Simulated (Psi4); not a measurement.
**GeH3S (SMILES [S][GeH3]): UHF/def2-QZVP (density fitting, sweep point 5)**

What is the vertical electron affinity of GeH3S at UHF/def2-QZVP (density fitting, sweep point 5)? The job is set up through a Python script.

The results are computed with Psi4 1.11.

## 1. The molecule

GeH3S has 5 atoms, charge 0, and is taken as a doublet. SMILES: `[S][GeH3]`. Geometry: relaxed at PBE0-D4/def2-TZVP.

Bond lengths: S1–Ge2 2.210 Å, Ge2–H3 1.536 Å, Ge2–H4 1.538 Å, Ge2–H5 1.536 Å. Angles: S1–Ge2–H3 110.7°, S1–Ge2–H4 104.4°, S1–Ge2–H5 110.7°, H3–Ge2–H4 110.3°, H3–Ge2–H5 110.4°, H4–Ge2–H5 110.3°.

## 2. A single-point energy at UHF/def2-QZVP (density fitting, sweep point 5)

Contents of run.py:

```python
import psi4

psi4.set_memory(1600000000)
psi4.set_num_threads(1)
psi4.set_output_file('psi4.out', False)

geom = psi4.geometry("""
0 2
S      1.402000    -0.324400     1.480500
Ge    -0.107800     0.003300    -0.099700
H     -1.018500     1.187500     0.257300
H      0.717800     0.325900    -1.356400
H     -0.943600    -1.265900    -0.323200
symmetry c1
""")

psi4.set_options(dict(reference='uhf', puream=True, scf_type='df', maxiter=150))

e = psi4.energy("hf/def2-QZVP", molecule=geom)
print('E =', round(e, 9))
```

On the command line:

```console
$ python run.py
```

psi4.out:

```text
[...]
  Running in c1 symmetry.
[...]
  Nuclear repulsion =  164.574407384303015
[...]
  Multiplicity = 2
[...]
  Nalpha       = 26
  Nbeta        = 25
[...]
    Number of basis functions: 235
[...]
   @DF-UHF iter   1: -2473.23873744967204   -2.80712e+00   1.34825e-02 ADIIS/DIIS
[...]
   @DF-UHF iter   9: -2474.70289467128168   -5.87408e-07   8.39947e-07 DIIS
[...]
   @S^2 Observed:                7.637465030E-01
[...]
    Orbital Energies [Eh]
    ---------------------
    Alpha Occupied:
       1A   -405.253060     2A    -91.972562     3A    -52.159610
       4A    -46.247523     5A    -46.246922     6A    -46.246783
       7A     -8.974405     8A     -7.203658     9A     -6.670159
      10A     -6.652005    11A     -6.650808    12A     -5.180028
      13A     -5.178648    14A     -5.178278    15A     -1.655977
      16A     -1.655078    17A     -1.654534    18A     -1.650694
      19A     -1.650419    20A     -0.967827    21A     -0.721411
      22A     -0.515609    23A     -0.499085    24A     -0.455076
      25A     -0.442913    26A     -0.387714
    Alpha Virtual:
[...]
  @DF-UHF Final Energy: -2474.70289467128168
   => Energetics <=
    Nuclear Repulsion Energy =            164.5744073843030151
    One-Electron Energy =               -3775.0928407788096592
    Two-Electron Energy =                1135.8155387232247904
    Total Energy =                      -2474.7028946712816833
  UHF NO Occupations:
  HONO-2 :   24  A 1.9994591
  HONO-1 :   25  A 1.9944072
[...]
 Multipole Moments:
 ------------------------------------------------------------------------------------
     Multipole            Electronic (a.u.)      Nuclear  (a.u.)        Total (a.u.)
 ------------------------------------------------------------------------------------
 L = 1.  Multiply by 2.5417464519 to convert [e a0] to [Debye]
 Dipole X            :         -2.4155906            2.0172797           -0.3983109
 Dipole Y            :          0.4769846           -0.4002054            0.0767791
 Dipole Z            :         -2.3282566            1.9523111           -0.3759456
 Magnitude           :                                                    0.5530657
[...]
```

On the terminal:

```text
E = -2474.702894671
```

It took 7.5 s on 1 thread of Intel Xeon Platinum 8259CL at 2.50GHz (Skylake/Cascade Lake), shared host; peak memory 0.47 GiB.

## 3. The singlet anion

Contents of job.py:

```python
import psi4

psi4.set_memory(1600000000)
psi4.set_num_threads(1)
psi4.set_output_file('run.log', False)

geom = psi4.geometry("""
-1 1
S      1.402000    -0.324400     1.480500
Ge    -0.107800     0.003300    -0.099700
H     -1.018500     1.187500     0.257300
H      0.717800     0.325900    -1.356400
H     -0.943600    -1.265900    -0.323200
symmetry c1
""")

psi4.set_options({
    'basis': 'def2-QZVP',
    'puream': True,
    'scf_type': 'df',
})

energy_value, wavefunction = psi4.energy("scf", return_wfn=True)
print(f'total energy {energy_value:.8f} hartree = {energy_value * 27.211386:.5f} eV')
```

On the command line:

```console
$ python job.py
```

run.log:

```text
[...]
  Running in c1 symmetry.
[...]
  Nuclear repulsion =  164.574407384303015
[...]
  Multiplicity = 1
[...]
  Nalpha       = 26
  Nbeta        = 26
[...]
    Number of basis functions: 235
[...]
   @DF-RHF iter   1: -2473.22252472219952   -2.79091e+00   1.35538e-02 DIIS/ADIIS
[...]
   @DF-RHF iter   9: -2474.75097036143097   -1.70336e-07   4.37686e-07 DIIS
[...]
    Orbital Energies [Eh]
    ---------------------
    Doubly Occupied:
       1A   -405.048113     2A    -91.671046     3A    -51.953935
       4A    -46.041575     5A    -46.041507     6A    -46.041405
       7A     -8.672022     8A     -6.998218     9A     -6.353629
      10A     -6.352374    11A     -6.352359    12A     -4.973849
      13A     -4.973836    14A     -4.973030    15A     -1.450214
      16A     -1.450091    17A     -1.447819    18A     -1.445852
      19A     -1.445546    20A     -0.657056    21A     -0.508135
      22A     -0.308756    23A     -0.306087    24A     -0.191932
      25A     -0.110317    26A     -0.109170
[...]
  @DF-RHF Final Energy: -2474.75097036143097
   => Energetics <=
    Nuclear Repulsion Energy =            164.5744073843030151
    One-Electron Energy =               -3786.8956393359089816
    Two-Electron Energy =                1147.5702615901752779
    Total Energy =                      -2474.7509703614305181
[...]
 Multipole Moments:
 ------------------------------------------------------------------------------------
     Multipole            Electronic (a.u.)      Nuclear  (a.u.)        Total (a.u.)
 ------------------------------------------------------------------------------------
 L = 1.  Multiply by 2.5417464519 to convert [e a0] to [Debye]
 Dipole X            :         -3.5517108            2.0172797           -1.5344311
 Dipole Y            :          0.7234337           -0.4002054            0.3232282
 Dipole Z            :         -3.5166412            1.9523111           -1.5643301
 Magnitude           :                                                    2.2149682
[...]
```

Standard output:

```text
total energy -2474.75097036 hartree = -67341.40391 eV
```

Run time: 6 s. Hardware: 1 thread of Intel Xeon Platinum 8259CL at 2.50GHz (Skylake/Cascade Lake), shared host; peak memory 0.47 GiB.

## 4. Results

Level: UHF/def2-QZVP (density fitting, sweep point 5).

```
                                                            quantity           value
                                         doublet GeH3S: total energy  -2474.70289 Eh
                                        doublet GeH3S: dipole moment          1.41 D
                   doublet GeH3S: HOMO energy (highest over α and β)       -10.04 eV
                    doublet GeH3S: LUMO energy (lowest over α and β)         0.02 eV
                                                 doublet GeH3S: ⟨S²⟩           0.764
                                         singlet anion: total energy  -2474.75097 Eh
                                          singlet anion: HOMO energy        -2.97 eV
                                          singlet anion: LUMO energy         6.92 eV
singlet anion: HOMO–LUMO gap (to an unbound level, set by the basis)         9.89 eV
                   vertical electron affinity (to the singlet anion)        1.308 eV
```

What this shows: At fixed nuclei the extra electron is bound by 1.31 eV (126 kJ/mol). 
